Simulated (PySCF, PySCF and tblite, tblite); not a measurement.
# C₇H₁₄Si: a path driven as ring inversion, and NMR exchange, part 3 of 4

PySCF and tblite. Atoms count from 0. The steps go on from the part before.

### Step 18. Barriers, rates and exchange

The job: settings as JSON, then the geometry in Å.

```
{"job": {"smiles": "C1=CCC[SiH2]CCC1", "charge": 0, "mult": 1, "motion": "ring", "what": "8-membered ring", "atoms": [0, 1, 2, 3, 4, 5, 6, 7], "ring": [0, 1, 2, 3, 4, 5, 6, 7], "study": "path", "level": {"kind": "nmr", "xc": "PBE0", "basis": "pcSseg-1"}, "fields": [80, 400, 600], "first": 2, "seed": 341, "kind": "path"}, "charge": 0, "multiplicity": 1}
C      0.638156     1.540366     0.581896
C     -0.676600     1.580185     0.736834
C     -1.699823     1.044312    -0.218696
C     -1.997165    -0.439761     0.038753
Si    -0.612610    -1.660676    -0.442380
C      1.012780    -1.363060     0.509052
C      2.001011    -0.413544    -0.166781
C      1.365678     0.923498    -0.568286
H      1.274307     1.946560     1.359000
H     -1.081739     2.017564     1.641022
H     -1.370049     1.173188    -1.251278
H     -2.623628     1.616951    -0.096330
H     -2.244494    -0.565204     1.095128
H     -2.895635    -0.712687    -0.518608
H     -1.099732    -3.009383    -0.112016
H     -0.379383    -1.601489    -1.893666
H      0.780226    -0.979050     1.504067
H      1.514342    -2.320731     0.659709
H      2.406345    -0.889357    -1.062776
H      2.837151    -0.223745     0.512930
H      2.155738     1.600356    -0.906197
H      0.684711     0.755093    -1.402226
```

Output:

```text
stationary points (kcal/mol above the start)
  n  kind          group   xTB      DFT    lowest mode
  0  minimum      C1       0.00     0.00     121.5
  1  intermediate C1       3.13     2.18      61.7
  2  saddle       C1       8.96    10.48    -124.4
  3  intermediate C1       4.13     4.51      65.2
  4  saddle       C1       6.81     8.16    -115.3
  5  intermediate C1       3.13     2.19      61.8
  6  saddle       C1       6.45     7.59    -134.9
  7  minimum      C1      -0.00     0.00     121.7

GFN2-xTB energies: T/K, barrier G, reaction G (kcal/mol), k forward, k back (1/s)
 150.00     8.79     0.00      0.483      0.488
 200.00     8.84     0.00        897        904
 250.00     8.92     0.00   8.15e+04   8.21e+04
 298.15     9.01     0.00   1.48e+06   1.49e+06
 350.00     9.12     0.00   1.36e+07   1.36e+07
 400.00     9.24     0.00   6.57e+07    6.6e+07
 500.00     9.53     0.00   5.78e+08   5.81e+08

PBE0/pcSseg-1 + D3(BJ) energies: T/K, barrier G, reaction G (kcal/mol), k forward, k back (1/s)
 150.00    10.32     0.00    0.00288    0.00291
 200.00    10.37     0.00       19.3       19.4
 250.00    10.44     0.00    3.8e+03   3.83e+03
 298.15    10.53     0.00   1.14e+05   1.15e+05
 350.00    10.65     0.00   1.55e+06   1.55e+06
 400.00    10.77     0.00   9.92e+06   9.97e+06
 500.00    11.06     0.00    1.3e+08    1.3e+08
```

Barriers by level (kcal/mol; entropies in cal/(mol K)). Zero-point and thermal terms come from xTB in every row. ΔG‡ leaves symmetry out; the rate counts one path and all 3 saddles; effective ΔG‡, where given, is the barrier that would give that rate by Eyring's equation alone:

| level | ΔE‡ | with zero-point | ΔH‡ | ΔS‡ | ΔG‡ (298 K) | ΔE of reaction | k at 298 K (1/s) | effective ΔG‡ |
| --- | --- | --- | --- | --- | --- | --- | --- | --- |
| GFN2-xTB | 8.96 | 8.78 | 8.48 | -1.7 | 9.01 | 0.00 | 1.5e+06 | 9.03 |
| PBE0/pcSseg-1 + D3(BJ) | 10.48 | 10.31 | 10.01 | -1.7 | 10.53 | 0.00 | 1.1e+05 | 10.55 |

Sites that the driver pairs across this motion, and where their lines would merge (no couplings; faster rotations or exchange between molecules can average them sooner):

| nucleus | sites: shielding (ppm) | proton frequency (MHz) | spread (Hz) | coalescence (K) | lines at 298 K |
| --- | --- | --- | --- | --- | --- |
| ¹H | H12: 31.02; H13: 30.76 | 600 | 152 | 224 | 1 |
| ¹H | H16: 30.60; H17: 30.85 | 600 | 150 | 224 | 1 |
| ¹H | H20: 29.55; H21: 29.33 | 600 | 128 | 223 | 1 |
| ¹H | H18: 30.04; H19: 29.88 | 600 | 98 | 220 | 1 |
| ¹H | H10: 29.26; H11: 29.38 | 600 | 69 | 217 | 1 |
| ¹H | H14: 27.56; H15: 27.61 | 600 | 33 | 211 | 1 |

### Step 19. Shieldings, start: PBE0/pcseg-1

The job: settings as JSON, then the geometry in Å.

```
{"job": {"kind": "nmr", "xc": "PBE0", "basis": "pcseg-1", "pop": false}, "charge": 0, "multiplicity": 1}
C      0.638156     1.540366     0.581896
C     -0.676600     1.580185     0.736834
C     -1.699823     1.044312    -0.218696
C     -1.997165    -0.439761     0.038753
Si    -0.612610    -1.660676    -0.442380
C      1.012780    -1.363060     0.509052
C      2.001011    -0.413544    -0.166781
C      1.365678     0.923498    -0.568286
H      1.274307     1.946560     1.359000
H     -1.081739     2.017564     1.641022
H     -1.370049     1.173188    -1.251278
H     -2.623628     1.616951    -0.096330
H     -2.244494    -0.565204     1.095128
H     -2.895635    -0.712687    -0.518608
H     -1.099732    -3.009383    -0.112016
H     -0.379383    -1.601489    -1.893666
H      0.780226    -0.979050     1.504067
H      1.514342    -2.320731     0.659709
H      2.406345    -0.889357    -1.062776
H      2.837151    -0.223745     0.512930
H      2.155738     1.600356    -0.906197
H      0.684711     0.755093    -1.402226
```

Output:

```text
coarse grid: 17912 points
cycle   1  E = -564.0212821809  dE =  7.853e-01  |g| = 4.274e-01  |ddm| = 4.541e+00
cycle   2  E = -564.0076633137  dE =  1.362e-02  |g| = 4.920e-01  |ddm| = 9.663e-01
cycle   3  E = -564.0724780879  dE = -6.481e-02  |g| = 4.442e-02  |ddm| = 5.590e-01
cycle   4  E = -564.0729493849  dE = -4.713e-04  |g| = 1.341e-02  |ddm| = 7.648e-02
cycle   5  E = -564.0729922788  dE = -4.289e-05  |g| = 4.897e-03  |ddm| = 2.155e-02
cycle   6  E = -564.0729981985  dE = -5.920e-06  |g| = 1.375e-03  |ddm| = 6.519e-03
final grid: 165592 points
cycle   7  E = -564.1222873815  dE = -4.949e-05  |g| = 9.139e-03  |ddm| = 4.064e-02
cycle   8  E = -564.1222743801  dE =  1.300e-05  |g| = 1.159e-02  |ddm| = 2.060e-02
cycle   9  E = -564.1223098114  dE = -3.543e-05  |g| = 1.184e-03  |ddm| = 1.234e-02
cycle  10  E = -564.1223101399  dE = -3.285e-07  |g| = 4.042e-04  |ddm| = 1.537e-03
cycle  11  E = -564.1223101816  dE = -4.173e-08  |g| = 7.129e-05  |ddm| = 5.003e-04
cycle  12  E = -564.1223101828  dE = -1.201e-09  |g| = 2.477e-05  |ddm| = 1.105e-04
cycle  13  E = -564.1223101829  dE = -1.626e-10  |g| = 3.968e-06  |ddm| = 3.410e-05
converged SCF energy = -564.1223101829

GIAO shielding tensors (ppm)
atom      isotropic    diamagn.    paramagn.     s11        s22        s33       span
  0 C       60.659     256.766    -196.107    -47.502     65.961    163.516    211.018
  1 C       58.227     255.721    -197.495    -55.061     66.243    163.498    218.560
  2 C      168.713     247.789     -79.076    152.667    173.666    179.807     27.140
  3 C      180.332     249.073     -68.741    168.978    180.506    191.511     22.533
  4 Si     379.140     880.541    -501.401    338.006    384.226    415.188     77.182
  5 C      184.794     249.865     -65.071    174.422    186.828    193.132     18.709
  6 C      168.056     246.185     -78.129    158.737    170.711    174.721     15.984
  7 C      165.315     248.833     -83.519    147.095    167.022    181.826     34.731
  8 H       26.222      32.057      -5.835     23.344     27.367     27.954      4.610
  9 H       25.751      31.647      -5.896     22.844     26.587     27.823      4.979
 10 H       29.374      31.248      -1.874     26.280     28.557     33.285      7.006
 11 H       29.553      29.793      -0.239     24.475     27.433     36.752     12.277
 12 H       31.118      30.777       0.342     27.096     29.267     36.992      9.896
 13 H       30.859      29.706       1.154     25.431     28.562     38.585     13.155
 14 H       27.743      29.381      -1.638     23.626     25.845     33.758     10.132
 15 H       27.779      29.738      -1.959     24.950     25.835     32.551      7.600
 16 H       30.706      31.658      -0.952     27.572     29.237     35.310      7.738
 17 H       30.955      29.758       1.196     25.002     28.975     38.887     13.885
 18 H       30.194      30.367      -0.174     25.929     28.115     36.537     10.607
 19 H       30.057      30.391      -0.334     24.798     28.206     37.168     12.369
 20 H       29.692      30.087      -0.395     25.091     27.043     36.942     11.851
 21 H       29.475      32.299      -2.824     27.039     28.965     32.422      5.383
```

It took 28 s on 1 thread of Arm Neoverse V1, shared host; peak memory 0.89 GiB.

In short: HOMO -7.06 eV, LUMO 0.35 eV; dipole 0.44 D.

### Step 20. Single-point energy, saddle of leg 2: PBE0/pcseg-1

The job: settings as JSON, then the geometry in Å.

```
{"job": {"kind": "sp", "xc": "PBE0", "basis": "pcseg-1", "pop": false}, "charge": 0, "multiplicity": 1}
C      0.669294     1.836663    -0.185788
C     -0.498387     1.900896     0.439087
C     -1.461343     0.795420     0.757482
C     -1.806450    -0.101137    -0.443530
Si    -0.755898    -1.683955    -0.597695
C      0.812823    -1.619173     0.484650
C      1.746650    -0.403074     0.361250
C      1.385088     0.631474    -0.721978
H      1.206569     2.768661    -0.316101
H     -0.823235     2.879572     0.772684
H     -2.380021     1.254153     1.131695
H     -1.059675     0.188924     1.573686
H     -2.850471    -0.404150    -0.353529
H     -1.750222     0.498219    -1.352738
H     -1.537868    -2.830539    -0.106810
H     -0.429294    -1.939750    -2.009279
H      0.503434    -1.727009     1.526043
H      1.380323    -2.524725     0.263152
H      2.755195    -0.766397     0.152921
H      1.794693     0.118177     1.319907
H      2.307716     0.976422    -1.193746
H      0.791078     0.151326    -1.501364
```

Output:

```text
coarse grid: 17912 points
cycle   1  E = -564.0059562888  dE =  7.753e-01  |g| = 4.243e-01  |ddm| = 4.550e+00
cycle   2  E = -563.9920899741  dE =  1.387e-02  |g| = 4.893e-01  |ddm| = 9.634e-01
cycle   3  E = -564.0562543401  dE = -6.416e-02  |g| = 4.514e-02  |ddm| = 5.644e-01
cycle   4  E = -564.0567339280  dE = -4.796e-04  |g| = 1.485e-02  |ddm| = 8.260e-02
cycle   5  E = -564.0567869715  dE = -5.304e-05  |g| = 5.298e-03  |ddm| = 2.433e-02
cycle   6  E = -564.0567938180  dE = -6.846e-06  |g| = 1.388e-03  |ddm| = 6.759e-03
final grid: 165592 points
cycle   7  E = -564.1056321002  dE = -5.047e-05  |g| = 9.126e-03  |ddm| = 4.724e-02
cycle   8  E = -564.1056187907  dE =  1.331e-05  |g| = 1.164e-02  |ddm| = 2.147e-02
cycle   9  E = -564.1056545473  dE = -3.576e-05  |g| = 9.625e-04  |ddm| = 1.264e-02
cycle  10  E = -564.1056547538  dE = -2.064e-07  |g| = 3.919e-04  |ddm| = 1.329e-03
cycle  11  E = -564.1056547927  dE = -3.895e-08  |g| = 8.318e-05  |ddm| = 4.853e-04
cycle  12  E = -564.1056547944  dE = -1.632e-09  |g| = 2.836e-05  |ddm| = 1.242e-04
cycle  13  E = -564.1056547946  dE = -2.142e-10  |g| = 3.242e-06  |ddm| = 3.679e-05
converged SCF energy = -564.1056547946
```

It took 15 s on 1 thread of Arm Neoverse V1, shared host; peak memory 0.68 GiB.

In short: HOMO -7.00 eV, LUMO 0.29 eV; dipole 0.53 D.

Single-point energy, minimum 1: PBE0/pcseg-1:

The job: settings as JSON, then the geometry in Å.

```
{"job": {"kind": "sp", "xc": "PBE0", "basis": "pcseg-1", "pop": false}, "charge": 0, "multiplicity": 1}
C      0.701174     1.622042     0.312810
C     -0.535956     1.631815     0.788614
C     -1.781366     0.870277     0.439795
C     -1.744793    -0.176919    -0.672148
Si    -0.683456    -1.718978    -0.295011
C      0.927759    -1.318259     0.634255
C      1.935967    -0.500242    -0.167068
C      1.315888     0.772867    -0.756510
H      1.408755     2.293260     0.787648
H     -0.733697     2.331829     1.595963
H     -2.542834     1.620275     0.188400
H     -2.127067     0.386976     1.361411
H     -2.772208    -0.517678    -0.824917
H     -1.455690     0.298736    -1.608763
H     -1.469830    -2.620163     0.562328
H     -0.380916    -2.399362    -1.563574
H      0.686242    -0.779198     1.552060
H      1.402715    -2.251624     0.941945
H      2.329798    -1.107183    -0.985603
H      2.777250    -0.225820     0.476600
H      2.103542     1.348392    -1.250733
H      0.587500     0.492607    -1.512624
```

Output:

```text
coarse grid: 17912 points
cycle   1  E = -564.0164369348  dE =  7.900e-01  |g| = 4.304e-01  |ddm| = 4.564e+00
cycle   2  E = -564.0000048516  dE =  1.643e-02  |g| = 5.053e-01  |ddm| = 9.881e-01
cycle   3  E = -564.0681605133  dE = -6.816e-02  |g| = 4.799e-02  |ddm| = 5.831e-01
cycle   4  E = -564.0686268116  dE = -4.663e-04  |g| = 2.297e-02  |ddm| = 8.397e-02
cycle   5  E = -564.0687356940  dE = -1.089e-04  |g| = 1.076e-02  |ddm| = 3.189e-02
cycle   6  E = -564.0687654366  dE = -2.974e-05  |g| = 1.591e-03  |ddm| = 1.249e-02
cycle   7  E = -564.0687660996  dE = -6.630e-07  |g| = 3.573e-04  |ddm| = 2.266e-03
final grid: 165592 points
cycle   8  E = -564.1188692765  dE = -4.625e-05  |g| = 8.883e-03  |ddm| = 3.609e-02
cycle   9  E = -564.1188597794  dE =  9.497e-06  |g| = 1.079e-02  |ddm| = 1.975e-02
cycle  10  E = -564.1188907770  dE = -3.100e-05  |g| = 6.998e-04  |ddm| = 1.168e-02
cycle  11  E = -564.1188909009  dE = -1.239e-07  |g| = 1.686e-04  |ddm| = 1.158e-03
cycle  12  E = -564.1188909065  dE = -5.544e-09  |g| = 8.731e-05  |ddm| = 2.497e-04
cycle  13  E = -564.1188909083  dE = -1.830e-09  |g| = 2.697e-05  |ddm| = 1.096e-04
cycle  14  E = -564.1188909085  dE = -1.951e-10  |g| = 3.933e-06  |ddm| = 3.388e-05
converged SCF energy = -564.1188909085
```

It took 15 s on 1 thread of Arm Neoverse V1, shared host; peak memory 0.68 GiB.

In short: HOMO -7.00 eV, LUMO 0.59 eV; dipole 0.40 D.

### Step 21. Single-point energy, minimum 2: PBE0/pcseg-1

The job: settings as JSON, then the geometry in Å.

```
{"job": {"kind": "sp", "xc": "PBE0", "basis": "pcseg-1", "pop": false}, "charge": 0, "multiplicity": 1}
C      0.746114     1.374042    -0.804084
C     -0.521133     1.615266    -0.496491
C     -1.217572     1.182309     0.751592
C     -1.935515    -0.156177     0.511978
Si    -1.034641    -1.330805    -0.694956
C      0.812005    -1.617598    -0.300678
C      1.452656    -0.633559     0.676733
C      1.796870     0.726622     0.053792
H      1.104897     1.713754    -1.767831
H     -1.148609     2.112258    -1.225394
H     -1.945793     1.940963     1.051922
H     -0.498285     1.081905     1.563563
H     -2.115511    -0.646054     1.469999
H     -2.920290     0.041694     0.085202
H     -1.724438    -2.629590    -0.594215
H     -1.192177    -0.848309    -2.073057
H      0.911741    -2.619342     0.121811
H      1.388299    -1.623598    -1.226767
H      2.390464    -1.058674     1.050226
H      0.800419    -0.512044     1.541072
H      2.063430     1.414454     0.864457
H      2.691085     0.596491    -0.560583
```

Output:

```text
coarse grid: 17912 points
cycle   1  E = -564.0153033234  dE =  7.868e-01  |g| = 4.203e-01  |ddm| = 4.549e+00
cycle   2  E = -564.0022395200  dE =  1.306e-02  |g| = 4.836e-01  |ddm| = 9.531e-01
cycle   3  E = -564.0646792131  dE = -6.244e-02  |g| = 4.531e-02  |ddm| = 5.547e-01
cycle   4  E = -564.0651556061  dE = -4.764e-04  |g| = 1.565e-02  |ddm| = 7.810e-02
cycle   5  E = -564.0652046865  dE = -4.908e-05  |g| = 8.047e-03  |ddm| = 2.512e-02
cycle   6  E = -564.0652204092  dE = -1.572e-05  |g| = 2.030e-03  |ddm| = 9.596e-03
cycle   7  E = -564.0652214913  dE = -1.082e-06  |g| = 3.481e-04  |ddm| = 2.471e-03
final grid: 165592 points
cycle   8  E = -564.1149397249  dE = -4.928e-05  |g| = 8.771e-03  |ddm| = 3.689e-02
cycle   9  E = -564.1149297168  dE =  1.001e-05  |g| = 1.079e-02  |ddm| = 1.986e-02
cycle  10  E = -564.1149606202  dE = -3.090e-05  |g| = 6.539e-04  |ddm| = 1.160e-02
cycle  11  E = -564.1149607187  dE = -9.848e-08  |g| = 2.424e-04  |ddm| = 1.109e-03
cycle  12  E = -564.1149607320  dE = -1.333e-08  |g| = 9.625e-05  |ddm| = 3.348e-04
cycle  13  E = -564.1149607342  dE = -2.223e-09  |g| = 2.642e-05  |ddm| = 1.227e-04
cycle  14  E = -564.1149607344  dE = -1.864e-10  |g| = 4.571e-06  |ddm| = 3.520e-05
converged SCF energy = -564.1149607344
```

Wall time 15 s (1 thread of Arm Neoverse V1, shared host); peak memory 0.68 GiB.

Key values: HOMO -7.08 eV, LUMO 0.26 eV; dipole 0.93 D.

**Single-point energy, saddle of leg 3: PBE0/pcseg-1**

The job: settings as JSON, then the geometry in Å.

```
{"job": {"kind": "sp", "xc": "PBE0", "basis": "pcseg-1", "pop": false}, "charge": 0, "multiplicity": 1}
C      0.848847     1.249142    -0.740725
C     -0.439822     1.562132    -0.704319
C     -1.331704     1.382552     0.485195
C     -1.727692    -0.092540     0.711669
Si    -1.094913    -1.314377    -0.608803
C      0.800450    -1.558538    -0.565375
C      1.525406    -0.842302     0.574785
C      1.638722     0.693621     0.403565
H      1.397555     1.400576    -1.661226
H     -0.907515     1.965775    -1.592254
H     -2.231730     1.983019     0.344778
H     -0.824805     1.761576     1.376406
H     -1.373988    -0.419488     1.690174
H     -2.814360    -0.171040     0.752470
H     -1.727357    -2.607834    -0.290255
H     -1.532294    -0.912966    -1.950699
H      0.999651    -2.627211    -0.464609
H      1.243521    -1.258654    -1.514753
H      2.535003    -1.253175     0.660697
H      1.014199    -1.069066     1.511987
H      1.314919     1.173787     1.329609
H      2.687908     0.955011     0.251681
```

Output:

```text
coarse grid: 17912 points
cycle   1  E = -564.0085803287  dE =  7.812e-01  |g| = 4.226e-01  |ddm| = 4.584e+00
cycle   2  E = -563.9945833000  dE =  1.400e-02  |g| = 4.892e-01  |ddm| = 9.681e-01
cycle   3  E = -564.0583126126  dE = -6.373e-02  |g| = 4.617e-02  |ddm| = 5.657e-01
cycle   4  E = -564.0588175541  dE = -5.049e-04  |g| = 1.390e-02  |ddm| = 7.848e-02
cycle   5  E = -564.0588581176  dE = -4.056e-05  |g| = 6.586e-03  |ddm| = 2.282e-02
cycle   6  E = -564.0588685852  dE = -1.047e-05  |g| = 1.861e-03  |ddm| = 7.986e-03
cycle   7  E = -564.0588694766  dE = -8.913e-07  |g| = 4.125e-04  |ddm| = 2.330e-03
final grid: 165592 points
cycle   8  E = -564.1088674367  dE = -4.915e-05  |g| = 9.007e-03  |ddm| = 4.236e-02
cycle   9  E = -564.1088565987  dE =  1.084e-05  |g| = 1.113e-02  |ddm| = 2.069e-02
cycle  10  E = -564.1088895052  dE = -3.291e-05  |g| = 6.534e-04  |ddm| = 1.210e-02
cycle  11  E = -564.1088896061  dE = -1.009e-07  |g| = 2.055e-04  |ddm| = 1.113e-03
cycle  12  E = -564.1088896149  dE = -8.845e-09  |g| = 9.466e-05  |ddm| = 2.910e-04
cycle  13  E = -564.1088896171  dE = -2.145e-09  |g| = 2.924e-05  |ddm| = 1.223e-04
cycle  14  E = -564.1088896173  dE = -2.269e-10  |g| = 4.728e-06  |ddm| = 3.685e-05
converged SCF energy = -564.1088896173
```

Run time: 15 s. Hardware: 1 thread of Arm Neoverse V1, shared host; peak memory 0.68 GiB.

Key values: HOMO -7.15 eV, LUMO 0.25 eV; dipole 0.81 D.

(Continued in part 4 of 4.)
